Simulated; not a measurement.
# PaRh3 (AuCu3 type): the equilibrium volume

Aim: the volume at which the pressure of PaRh3 (AuCu3 type) vanishes.

Program: an electronic-structure code. Level of theory: DFT PBEsol, scalar-relativistic, plane waves, PAW. These are calculated values, not measurements.

## 1. The system as given

It takes space group Pm-3m (No. 221, cubic). The conventional cell has a = 4.158 Å, b = 4.158 Å, c = 4.158 Å, α = 90.00°, β = 90.00°, γ = 90.00°. Pa (site symmetry m-3m) has 12 Rh at 2.94 Å as nearest neighbours. Rh (site symmetry 4/mmm) has 4 Pa at 2.94 Å and 8 Rh at 2.94 Å as nearest neighbours.

Coordinates:

```cif
data_structure
_symmetry_space_group_name_H-M 'P 1'
_symmetry_Int_Tables_number 1
_cell_length_a 4.1578
_cell_length_b 4.1578
_cell_length_c 4.1578
_cell_angle_alpha 90.000
_cell_angle_beta 90.000
_cell_angle_gamma 90.000
_cell_volume 71.88
loop_
_atom_site_label
_atom_site_type_symbol
_atom_site_fract_x
_atom_site_fract_y
_atom_site_fract_z
_atom_site_occupancy
Pa1 Pa 0.00000 0.00000 0.00000 1
Rh1 Rh 0.00000 0.50000 0.50000 1
Rh2 Rh 0.50000 0.50000 0.00000 1
Rh3 Rh 0.50000 0.00000 0.50000 1
```

The moments start at Pa 2.00 μB.

## 2. At the starting volume

The input, input.yaml:

```yaml
crystal:
  lattice:
    - [4.1578349101, 0.0, 0.0]
    - [0.0, 4.1578349101, 0.0]
    - [0.0, 0.0, 4.1578349101]
  atoms:
    - { symbol: Pa, position: [0.0, 0.0, 0.0], spin: 2.0 }
    - { symbol: Rh, position: [0.0, 0.5, 0.5] }
    - { symbol: Rh, position: [0.5, 0.5, 0.0] }
    - { symbol: Rh, position: [0.5, 0.0, 0.5] }
basis:
  ecutwfc: 420
  ecutrho_ratio: 4
kpoints:
  mp_grid: { grid: [8, 8, 8] }
hamiltonian:
  xc: pbesol
scf:
  occupations: { method: gaussian, width: 0.05 }
output:
  forces: true
  stress: true
  eigenvalues: true
  populations: true
magnetization:
  spin_polarized: true
```

Run with:

```sh
dft run input.yaml --threads 4 --pin off --max-ram 8192MiB --backend cpu --events-out ev --progress --plain --runs-dir out
```

What it wrote, cut to the lines that bear on the results:

```text
Warning: RAYON_NUM_THREADS=4 ignored (pool sized by the plan → 4); use --threads N
Pa: projections on atomic orbitals take those of the free atom [Xe 4f14 5d10] 5f2 6s2 6p6 6d1 7s2, of charge +0.00 (hamiltonian.pseudopotentials.projection_atoms); the dataset's partial waves leave at most 6.5e-5 of an orbital's norm unspanned inside its sphere
band count auto-derived: 42 (N_el = 64.0; filled up to band 32; 40 by the electrons, moments and atoms)
[...]
Pseudopotentials: kind: paw
Pseudopotential: Pa, paw, valence charge 13, recommended cutoff 420 eV (normal), Pa.paw
Pseudopotential: Rh, paw, valence charge 17, recommended cutoff 420 eV (normal), Rh.paw
Functional definition: PBEsol
[...]
Crystal: 4 atoms, lattice volume = 71.879 Å³
Basis set: ecut = 420 eV, 1365 PW (Γ), exchange–correlation on 60×60×60 points (8 copies of the dense FFT grid, shifted against one another)
Bands: 42, of which v1, the nominal top of the filled ones, is band 32 counted from 1 (31 counted from 0)
Symmetry: 48 space group operations
Space group: Pm-3m (ITA 221), of the structure as read, at distance tolerance 4.2e-5 Å
Magnetic group: BNS 221.92 (UNI 1594), of the structure as read, at distance tolerance 4.2e-5 Å
k-points: 35 of 512
[...]
Starting moments: Σ|m| = 2 μB on 1 of 4 sites
[...]
SCF iter   1: F=—  HF=-32492.152369 eV  |F-HF|=—  |Δ(HF+E_count)|=         —  Δρ=1.01e-1 (↑1.01e-1 ↓1.01e-1)  dr2=3.68e1  dr2_m=7.94e-1  M=0.131 μB ∫|m|=0.527 μB  β_m=0.30  ethr=3.10e-3  ⟨swp⟩=5.3  Hψ=9237  notcnv=0  defer=1
[...]
WARN: the starting moments were not kept: the SCF closed with an absolute magnetisation of 5.6e-5 μB, where they sum to 2 μB in size (1 site). That is at most 0.1 of that sum. Measured as dr2_m measures the in/out step, that magnetisation stands 4.7e-10 eV from none, at or under the [...]
SCF converged after 13 iterations
Magnetization: -0.0000 μB (32.0000 up, 32.0000 down)
Absolute magnetization: 0.0001 μB (∫|ρ↑−ρ↓|, with the PAW one-centre terms)
Spin contamination: 0.0000 ħ² per cell (⟨S²⟩ above its minimum at these occupations)
Per-site moments (μB) at R_I (Å): [(8.245771492467258e-6, 1.212763719744171), (-1.405856436713344e-5, 1.212763719744171), (-1.4058564367421194e-5, 1.212763719744171), (-1.4058564366979121e-5, 1.212763719744171)]
Free energy (F): -32486.037091 eV
[...]
E sigma→0 (E₀):  -32486.034126 eV
Entropy (-TS):   -0.005930 eV (-1.483 meV/atom)
Fermi energy:    19.067626 eV
[...]
--- Forces (eV/Å), atoms counted from 1 ---
  atom   1  Pa     0.00000000    -0.00000000     0.00000000
  atom   2  Rh     0.00000000     0.00000000     0.00000000
  atom   3  Rh     0.00000000     0.00000000    -0.00000000
  atom   4  Rh     0.00000000    -0.00000000    -0.00000000
[...]
--- Stress (GPa, compression-positive) ---
      -20.911955       0.000000       0.000000
        0.000000     -20.911955       0.000000
        0.000000       0.000000     -20.911955
  P = ⅓ Tr σ = -20.9120 GPa (-209.120 kbar)
--- Band table (eV; the first three rows and the last of 70) ---
[...]
--- Löwdin populations: 4 sites ---
  site symbol       q [e]    m [muB]
     0     Pa     13.6057     0.0000
     1     Rh     16.7279    -0.0000
     2     Rh     16.7279    -0.0000
     3     Rh     16.7279    -0.0000
  spilling = 0.003291 (of n_electrons = 64.000000)
```

It took 7.2 s on 4 threads of Arm Neoverse V1, shared host; peak memory 0.57 GiB.

In short: volume 17.970 Å³/atom, pressure -20.91 GPa, a metal on this mesh, no moment left.

## 3. Volume 17.071 Å³/atom

input.yaml, as its differences from that of step 2:

```diff
@@ -2,7 +2,7 @@
   lattice:
-    - [4.1578349101, 0.0, 0.0]
-    - [0.0, 4.1578349101, 0.0]
-    - [0.0, 0.0, 4.1578349101]
+    - [4.0873495152, 0.0, 0.0]
+    - [0.0, 4.0873495152, 0.0]
+    - [0.0, 0.0, 4.0873495152]
   atoms:
-    - { symbol: Pa, position: [0.0, 0.0, 0.0], spin: 2.0 }
+    - { symbol: Pa, position: [0.0, 0.0, 0.0], spin: 0.05 }
     - { symbol: Rh, position: [0.0, 0.5, 0.5] }
```

Run with:

```sh
dft run input.yaml --threads 4 --pin off --max-ram 8192MiB --backend cpu --events-out ev --progress --plain --runs-dir out
```

What it wrote, cut to the lines that bear on the results:

```text
Warning: where an SCF of this run starts from atoms to list the orders of its open shells, Pa (site 0, from 0) starts with 1.24 μB on its 5f shell, in the place of the 0.05 μB that the deck gives it: an open f shell starts with all that it can hold by Hund's first rule. To start from [...]
Warning: RAYON_NUM_THREADS=4 ignored (pool sized by the plan → 4); use --threads N
Pa: projections on atomic orbitals take those of the free atom [Xe 4f14 5d10] 5f2 6s2 6p6 6d1 7s2, of charge +0.00 (hamiltonian.pseudopotentials.projection_atoms); the dataset's partial waves leave at most 6.5e-5 of an orbital's norm unspanned inside its sphere
band count auto-derived: 42 (N_el = 64.0; filled up to band 32; 39 by the electrons, moments and atoms)
[...]
Pseudopotentials: kind: paw
Pseudopotential: Pa, paw, valence charge 13, recommended cutoff 420 eV (normal), Pa.paw
Pseudopotential: Rh, paw, valence charge 17, recommended cutoff 420 eV (normal), Rh.paw
Functional definition: PBEsol
[...]
Crystal: 4 atoms, lattice volume = 68.285 Å³
Basis set: ecut = 420 eV, 1357 PW (Γ), exchange–correlation on 60×60×60 points (8 copies of the dense FFT grid, shifted against one another)
[...]
WARN: the starting moments were not kept: the SCF closed with an absolute magnetisation of 7.1e-6 μB, where they sum to 0.05 μB in size (1 site). That is at most 0.1 of that sum. Measured as dr2_m measures the in/out step, that magnetisation stands 8.7e-12 eV from none, at or under the [...]
Magnetization: -0.0000 μB (32.0000 up, 32.0000 down)
Absolute magnetization: 0.0000 μB (∫|ρ↑−ρ↓|, with the PAW one-centre terms)
Spin contamination: 0.0000 ħ² per cell (⟨S²⟩ above its minimum at these occupations)
Per-site moments (μB) at R_I (Å): [(8.249561970699453e-7, 1.1922044307019553), (-1.8851722795115299e-6, 1.1922044307019553), (-1.8851722794105144e-6, 1.1922044307019553), (-1.8851722799811165e-6, 1.1922044307019553)]
Free energy (F): -32486.425642 eV
[...]
E sigma→0 (E₀):  -32486.422935 eV
Entropy (-TS):   -0.005416 eV (-1.354 meV/atom)
Fermi energy:    20.312397 eV
[...]
--- Forces (eV/Å), atoms counted from 1 ---
  atom   1  Pa    -0.00000000     0.00000000    -0.00000000
  atom   2  Rh     0.00000000     0.00000000     0.00000000
  atom   3  Rh     0.00000000    -0.00000000     0.00000000
  atom   4  Rh     0.00000000    -0.00000000    -0.00000000
[...]
--- Stress (GPa, compression-positive) ---
      -13.302917       0.000000       0.000000
        0.000000     -13.302917      -0.000000
        0.000000       0.000000     -13.302917
  P = ⅓ Tr σ = -13.3029 GPa (-133.029 kbar)
--- Band table (eV; the first three rows and the last of 70) ---
[...]
--- Löwdin populations: 4 sites ---
  site symbol       q [e]    m [muB]
     0     Pa     13.6813     0.0000
     1     Rh     16.7027    -0.0000
     2     Rh     16.7027    -0.0000
     3     Rh     16.7027    -0.0000
  spilling = 0.003290 (of n_electrons = 64.000000)
```

Wall time 6.7 s (4 threads of Arm Neoverse V1, shared host); peak memory 0.56 GiB.

Read off: volume 17.071 Å³/atom, pressure -13.30 GPa, no gap, no moment left.

## 4. Volume 16.218 Å³/atom

input.yaml, as its differences from that of step 3:

```diff
@@ -2,5 +2,5 @@
   lattice:
-    - [4.0873495152, 0.0, 0.0]
-    - [0.0, 4.0873495152, 0.0]
-    - [0.0, 0.0, 4.0873495152]
+    - [4.0180590188, 0.0, 0.0]
+    - [0.0, 4.0180590188, 0.0]
+    - [0.0, 0.0, 4.0180590188]
   atoms:
```

Run with:

```sh
dft run input.yaml --threads 4 --pin off --max-ram 8192MiB --backend cpu --events-out ev --progress --plain --runs-dir out
```

What it wrote, cut to the lines that bear on the results:

```text
Warning: where an SCF of this run starts from atoms to list the orders of its open shells, Pa (site 0, from 0) starts with 1.24 μB on its 5f shell, in the place of the 0.05 μB that the deck gives it: an open f shell starts with all that it can hold by Hund's first rule. To start from [...]
Warning: RAYON_NUM_THREADS=4 ignored (pool sized by the plan → 4); use --threads N
Pa: projections on atomic orbitals take those of the free atom [Xe 4f14 5d10] 5f2 6s2 6p6 6d1 7s2, of charge +0.00 (hamiltonian.pseudopotentials.projection_atoms); the dataset's partial waves leave at most 6.5e-5 of an orbital's norm unspanned inside its sphere
band count auto-derived: 42 (N_el = 64.0; filled up to band 32; 39 by the electrons, moments and atoms)
[...]
Pseudopotentials: kind: paw
Pseudopotential: Pa, paw, valence charge 13, recommended cutoff 420 eV (normal), Pa.paw
Pseudopotential: Rh, paw, valence charge 17, recommended cutoff 420 eV (normal), Rh.paw
Functional definition: PBEsol
[...]
Crystal: 4 atoms, lattice volume = 64.871 Å³
Basis set: ecut = 420 eV, 1309 PW (Γ), exchange–correlation on 54×54×54 points (8 copies of the dense FFT grid, shifted against one another)
[...]
WARN: the starting moments were not kept: the SCF closed with an absolute magnetisation of 7.4e-6 μB, where they sum to 0.05 μB in size (1 site). That is at most 0.1 of that sum. Measured as dr2_m measures the in/out step, that magnetisation stands 9.6e-12 eV from none, at or under the [...]
Magnetization: -0.0000 μB (32.0000 up, 32.0000 down)
Absolute magnetization: 0.0000 μB (∫|ρ↑−ρ↓|, with the PAW one-centre terms)
Spin contamination: 0.0000 ħ² per cell (⟨S²⟩ above its minimum at these occupations)
Per-site moments (μB) at R_I (Å): [(8.235189728958457e-7, 1.1719936715030137), (-1.9799963491013885e-6, 1.1719936715030137), (-1.979996349095328e-6, 1.1719936715030137), (-1.9799963489529442e-6, 1.1719936715030137)]
Free energy (F): -32486.608025 eV
[...]
E sigma→0 (E₀):  -32486.605532 eV
Entropy (-TS):   -0.004987 eV (-1.247 meV/atom)
Fermi energy:    21.622798 eV
[...]
--- Forces (eV/Å), atoms counted from 1 ---
  atom   1  Pa    -0.00000000     0.00000000     0.00000000
  atom   2  Rh     0.00000000    -0.00000000     0.00000000
  atom   3  Rh     0.00000000     0.00000000     0.00000000
  atom   4  Rh     0.00000000    -0.00000000    -0.00000000
[...]
--- Stress (GPa, compression-positive) ---
       -3.291923      -0.000000       0.000000
       -0.000000      -3.291923       0.000000
        0.000000       0.000000      -3.291923
  P = ⅓ Tr σ = -3.2919 GPa (-32.919 kbar)
--- Band table (eV; the first three rows and the last of 70) ---
[...]
--- Löwdin populations: 4 sites ---
  site symbol       q [e]    m [muB]
     0     Pa     13.7565     0.0000
     1     Rh     16.6776    -0.0000
     2     Rh     16.6776    -0.0000
     3     Rh     16.6776    -0.0000
  spilling = 0.003294 (of n_electrons = 64.000000)
```

Wall time 7.4 s (4 threads of Arm Neoverse V1, shared host); peak memory 0.55 GiB.

Read off: volume 16.218 Å³/atom, pressure -3.29 GPa, metallic, no moment left.

## 5. Stepping to 15.983 Å³/atom

input.yaml, as its differences from that of step 4:

```diff
@@ -2,5 +2,5 @@
   lattice:
-    - [4.0180590188, 0.0, 0.0]
-    - [0.0, 4.0180590188, 0.0]
-    - [0.0, 0.0, 4.0180590188]
+    - [3.9985876182, 0.0, 0.0]
+    - [0.0, 3.9985876182, 0.0]
+    - [0.0, 0.0, 3.9985876182]
   atoms:
```

Run with:

```sh
dft run input.yaml --threads 4 --pin off --max-ram 8192MiB --backend cpu --events-out ev --progress --plain --runs-dir out
```

What it wrote, cut to the lines that bear on the results:

```text
Warning: where an SCF of this run starts from atoms to list the orders of its open shells, Pa (site 0, from 0) starts with 1.24 μB on its 5f shell, in the place of the 0.05 μB that the deck gives it: an open f shell starts with all that it can hold by Hund's first rule. To start from [...]
Warning: RAYON_NUM_THREADS=4 ignored (pool sized by the plan → 4); use --threads N
Pa: projections on atomic orbitals take those of the free atom [Xe 4f14 5d10] 5f2 6s2 6p6 6d1 7s2, of charge +0.00 (hamiltonian.pseudopotentials.projection_atoms); the dataset's partial waves leave at most 6.5e-5 of an orbital's norm unspanned inside its sphere
band count auto-derived: 42 (N_el = 64.0; filled up to band 32; 39 by the electrons, moments and atoms)
[...]
Pseudopotentials: kind: paw
Pseudopotential: Pa, paw, valence charge 13, recommended cutoff 420 eV (normal), Pa.paw
Pseudopotential: Rh, paw, valence charge 17, recommended cutoff 420 eV (normal), Rh.paw
Functional definition: PBEsol
[...]
Crystal: 4 atoms, lattice volume = 63.932 Å³
Basis set: ecut = 420 eV, 1237 PW (Γ), exchange–correlation on 54×54×54 points (8 copies of the dense FFT grid, shifted against one another)
[...]
WARN: the starting moments were not kept: the SCF closed with an absolute magnetisation of 7.1e-6 μB, where they sum to 0.05 μB in size (1 site). That is at most 0.1 of that sum. Measured as dr2_m measures the in/out step, that magnetisation stands 9.1e-12 eV from none, at or under the [...]
Magnetization: -0.0000 μB (32.0000 up, 32.0000 down)
Absolute magnetization: 0.0000 μB (∫|ρ↑−ρ↓|, with the PAW one-centre terms)
Spin contamination: 0.0000 ħ² per cell (⟨S²⟩ above its minimum at these occupations)
Per-site moments (μB) at R_I (Å): [(7.505381082568543e-7, 1.1663142232490866), (-1.9181217569019207e-6, 1.1663142232490866), (-1.9181217567979555e-6, 1.1663142232490866), (-1.918121756999593e-6, 1.1663142232490866)]
Free energy (F): -32486.617674 eV
[...]
E sigma→0 (E₀):  -32486.615229 eV
Entropy (-TS):   -0.004889 eV (-1.222 meV/atom)
Fermi energy:    22.007402 eV
[...]
--- Forces (eV/Å), atoms counted from 1 ---
  atom   1  Pa    -0.00000000     0.00000000     0.00000000
  atom   2  Rh     0.00000000     0.00000000     0.00000000
  atom   3  Rh     0.00000000    -0.00000000     0.00000000
  atom   4  Rh     0.00000000    -0.00000000    -0.00000000
[...]
--- Stress (GPa, compression-positive) ---
        0.055681      -0.000000       0.000000
       -0.000000       0.055681      -0.000000
        0.000000       0.000000       0.055681
  P = ⅓ Tr σ = 0.0557 GPa (0.557 kbar)
--- Band table (eV; the first three rows and the last of 70) ---
[...]
--- Löwdin populations: 4 sites ---
  site symbol       q [e]    m [muB]
     0     Pa     13.7778     0.0000
     1     Rh     16.6704    -0.0000
     2     Rh     16.6704    -0.0000
     3     Rh     16.6704    -0.0000
  spilling = 0.003296 (of n_electrons = 64.000000)
```

Run time: 6.8 s. Hardware: 4 threads of Arm Neoverse V1, shared host; peak memory 0.55 GiB.

Read off: volume 15.983 Å³/atom, pressure 0.06 GPa, no gap, no moment left.

## 6. The way to zero pressure

```
step   level   mesh  relaxed  volume (Å³/atom)  pressure (GPa)
   2  PBEsol  8×8×8  nothing            17.970          -20.91
   3  PBEsol  8×8×8  nothing            17.071          -13.30
   4  PBEsol  8×8×8  nothing            16.218           -3.29
   5  PBEsol  8×8×8  nothing            15.983            0.06
```

The cell before and after:

| cell as typed | before | after | change |
| --- | --- | --- | --- |
| a (Å) | 4.158 | 3.999 | -3.8 % |
| b (Å) | 4.158 | 3.999 | -3.8 % |
| c (Å) | 4.158 | 3.999 | -3.8 % |
| volume (Å³/atom) | 17.970 | 15.983 | -11.1 % |
| shortest distance (Å) | 2.940 | 2.827 | -3.8 % |
| space group | Pm-3m | Pm-3m | same |

## 7. Summary of results

```
         quantity                                                                      value
           volume                                                             15.983 Å³/atom
         pressure                                                                   0.06 GPa
conventional cell  a = 3.999 Å, b = 3.999 Å, c = 3.999 Å, α = 90.00°, β = 90.00°, γ = 90.00°
  gap on the mesh                                                               none (metal)
```

What this shows: Over the 4 runs shown the cell moved from 17.97 to 15.98 Å³/atom, a change of -11.1 %, where the pressure is zero within 0.06 GPa. Spin–orbit coupling is left out, though the cell holds Pa; in elements this heavy it can shift levels and gaps by tenths of an eV. A run loses the moments it was seeded with; other starts can end magnetic.
